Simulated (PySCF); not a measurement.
**C2H6FInS (SMILES C[CH2][In]([F])[SH]): levels of theory compared**

Aim: a comparison of 6 runs (HF/STO-3G, BP86/STO-3G, PBE0/def2-SVP, wB97X/def2-SVP, MP2/3-21G, CCSD/3-21G) of C2H6FInS. 

Program for the calculation: PySCF 2.14.0.

## (1) The structure to begin with

C2H6FInS: 11 atoms, total charge 0, spin state singlet. As SMILES, `C[CH2][In]([F])[SH]`. The coordinates come from a PBE0-D4/def2-TZVP relaxation. This is one conformer, not always the lowest.

Bond lengths: C1–C2 1.520 Å, C2–In3 2.146 Å, In3–F4 1.960 Å, In3–S5 2.375 Å, C1–H6 1.094 Å, C1–H7 1.093 Å, C1–H8 1.093 Å, C2–H9 1.093 Å, C2–H10 1.093 Å, S5–H11 1.344 Å. Some angles: C1–C2–In3 114.7°, C2–In3–F4 117.7°, C2–In3–S5 134.0°, F4–In3–S5 108.3°, C1–C2–H9 111.8°, C1–C2–H10 111.8°, In3–C2–H9 105.6°, In3–C2–H10 105.6°, C2–C1–H6 110.8°, C2–C1–H7 112.1°.

## (2) Energy and forces at HF/STO-3G (run 1)

job.py reads:

```python
from pyscf import gto

mol = gto.M(
    atom='''
C   -0.782300  -1.145500   0.637000
C   -0.615200  -0.462900  -0.711200
In   0.788000   1.160100  -0.725300
F    1.077300   2.099100  -2.420700
S    2.170600   2.160500   0.926700
H   -1.509600  -1.960700   0.572900
H   -1.139400  -0.455200   1.404900
H    0.154400  -1.577300   0.997200
H   -0.268500  -1.158700  -1.479000
H   -1.556300  -0.041800  -1.073100
H    1.746400   1.325500   1.891200
''',
    basis='sto-3g',
    verbose=4,
    charge=0,
    max_memory=1860,
    spin=0,
)

mf = mol.RHF()
mf.conv_tol = 1e-10
mf.kernel()
if not mf.converged:
    mf = mf.newton().run(mf.mo_coeff, mf.mo_occ)

e_final = mf.e_tot
print('E(%s) = %.9f' % ('HF', e_final))
grad = mf.nuc_grad_method().kernel()
dip = mf.dip_moment()
pop, q = mf.mulliken_pop()
```

The run is started by

```sh
OMP_NUM_THREADS=1 python job.py
```

The program printed:

```text
PySCF version 2.14.0

[... 67 lines left out ...]
converged SCF energy = -6252.45177323576
[... 12 lines left out ...]
Dipole moment(X, Y, Z, Debye): -0.99616, -1.47417,  0.93058
[... 69 lines left out ...]
charge of   10H =     -0.05986
```

It took 7.5 s on 1 thread of Intel Xeon at 2.70GHz, shared host; peak memory 0.13 GiB.

## (3) Energy and gradient at BP86/STO-3G (run 2)

start.xyz reads:

```xyz
11

C     -0.782300    -1.145500     0.637000
C     -0.615200    -0.462900    -0.711200
In     0.788000     1.160100    -0.725300
F      1.077300     2.099100    -2.420700
S      2.170600     2.160500     0.926700
H     -1.509600    -1.960700     0.572900
H     -1.139400    -0.455200     1.404900
H      0.154400    -1.577300     0.997200
H     -0.268500    -1.158700    -1.479000
H     -1.556300    -0.041800    -1.073100
H      1.746400     1.325500     1.891200
```

input.py reads:

```python
from pyscf import gto, dft

mol = gto.Mole()
mol.atom = 'start.xyz'
mol.spin = 0
mol.verbose = 3
mol.basis = 'sto-3g'
mol.max_memory = 1860
mol.build()

mf = dft.RKS(mol, xc='bp86')
mf.grids.level = 5
mf.conv_tol = 1e-10
mf.kernel()
if not mf.converged:
    mf = mf.newton().run(mf.mo_coeff, mf.mo_occ)

e_final = mf.e_tot
print('E = %.10f Eh' % e_final)
grad = mf.nuc_grad_method().kernel()
dip = mf.dip_moment()
pop, q = mf.mulliken_pop()
```

The run is started by

```sh
OMP_NUM_THREADS=1 python input.py
```

The program printed:

```text
converged SCF energy = -6256.38689032329
[... 9 lines left out ...]
Dipole moment(X, Y, Z, Debye): -0.43433, -0.65743,  0.44695
[... 69 lines left out ...]
charge of   10H =     -0.01658
```

Wall time 39 s (1 thread of Intel Xeon at 2.70GHz, shared host); peak memory 0.58 GiB.

Runs 3 to 5 aren't shown in full; the table further down has their settings and results.

## (4) A single-point energy at CCSD/3-21G (run 6)

run.py reads:

```python
from pyscf import gto, cc

mol = gto.M(
    atom='''
C       -0.782300      -1.145500       0.637000
C       -0.615200      -0.462900      -0.711200
In       0.788000       1.160100      -0.725300
F        1.077300       2.099100      -2.420700
S        2.170600       2.160500       0.926700
H       -1.509600      -1.960700       0.572900
H       -1.139400      -0.455200       1.404900
H        0.154400      -1.577300       0.997200
H       -0.268500      -1.158700      -1.479000
H       -1.556300      -0.041800      -1.073100
H        1.746400       1.325500       1.891200
''',
    verbose=4,
    max_memory=1860,
    basis='3-21g',
)

mf = mol.RHF()
mf.conv_tol = 1e-10
mf.kernel()
if not mf.converged:
    mf = mf.newton().run(mf.mo_coeff, mf.mo_occ)

mycc = cc.CCSD(mf, frozen=26)
mycc.kernel()
e_tot = mycc.e_tot
print(f'total energy: {e_tot:.8f} hartree')
mf.analyze()
```

The run is started by

```sh
OMP_NUM_THREADS=1 python run.py
```

The program printed:

```text
PySCF version 2.14.0

[... 108 lines left out ...]
MO #3   energy= -138.137869960175  occ= 2
[... 15 lines left out ...]
MO #19  energy= -8.90440446234344  occ= 2
[... 15 lines left out ...]
MO #35  energy= -0.854068048961844 occ= 2
[... 15 lines left out ...]
MO #51  energy= 0.206150432558879  occ= 0
[... 15 lines left out ...]
MO #67  energy= 0.970681397476756  occ= 0
[... 15 lines left out ...]
MO #83  energy= 3.68630034463111   occ= 0
[... 97 lines left out ...]
Dipole moment(X, Y, Z, Debye): -2.86101, -3.85906,  1.58904
```

Run time: 9.9 s. Hardware: 1 thread of Intel Xeon at 2.70GHz, shared host; peak memory 0.29 GiB.

## (5) Overview of the runs

| run | level | integration grid | core potential | energy (Eh) | dipole moment (D) of the reference | HOMO energy (eV) | LUMO energy (eV) | wall time |
| --- | --- | --- | --- | --- | --- | --- | --- | --- |
| 1 | HF/STO-3G | – | – | -6252.451773 | 2.01 | -6.94 | 6.19 | 7.5 s |
| 2 | BP86/STO-3G | 5 | – | -6256.386890 | 0.91 | -1.95 | 1.91 | 39 s |
| 3 | PBE0/def2-SVP (core potential) | 5 | def2-svp | -767.451330 | 4.54 | -7.50 | -1.02 | 100 s |
| 4 | wB97X/def2-SVP (core potential) | 5 | def2-svp | -767.777972 | 4.51 | -9.86 | 0.86 | 98 s |
| 5 | MP2/3-21G | – | – | -6288.467783 | 5.06 | -10.43 | 1.51 | 14 s |
| 6 | CCSD/3-21G | – | – | -6288.507243 | 5.06 | -10.43 | 1.51 | 9.9 s |

## (6) What came out

| quantity | value |
| --- | --- |
| run 6: total energy | -6288.50724 Eh |
| run 6: dipole moment (Hartree–Fock density) | 5.06 D |
| run 6: HOMO energy (Hartree–Fock orbitals) | -10.43 eV |
| run 6: LUMO energy (Hartree–Fock orbitals) | 1.51 eV |
| run 6: HOMO–LUMO gap (Hartree–Fock orbitals) | 11.94 eV |
| run 6: correlation energy (26 core orbitals frozen) | -435.0 mEh |
| run 6: T1 diagnostic | 0.013 |

Over runs 1, 2, 3, 4 the dipole moment (its size) runs from 0.91 D (BP86/STO-3G) to 4.54 D (PBE0/def2-SVP). The two ends differ in method and basis and core potential. Over runs 1, 2, 3, 4 the HOMO–LUMO gap runs from 3.85 eV (BP86/STO-3G) to 13.13 eV (HF/STO-3G). Exact exchange widens orbital gaps. Totals of different functionals can't be ranked against each other. Some runs of one species differ in core potentials or relativity; totals across that change don't compare. In runs 1, 2 the basis is minimal, so the values are rough. In runs 1, 2, 5, 6 relativity is left out where basis or elements ask for it. All runs together took 4.5 min, the longest 100 s.
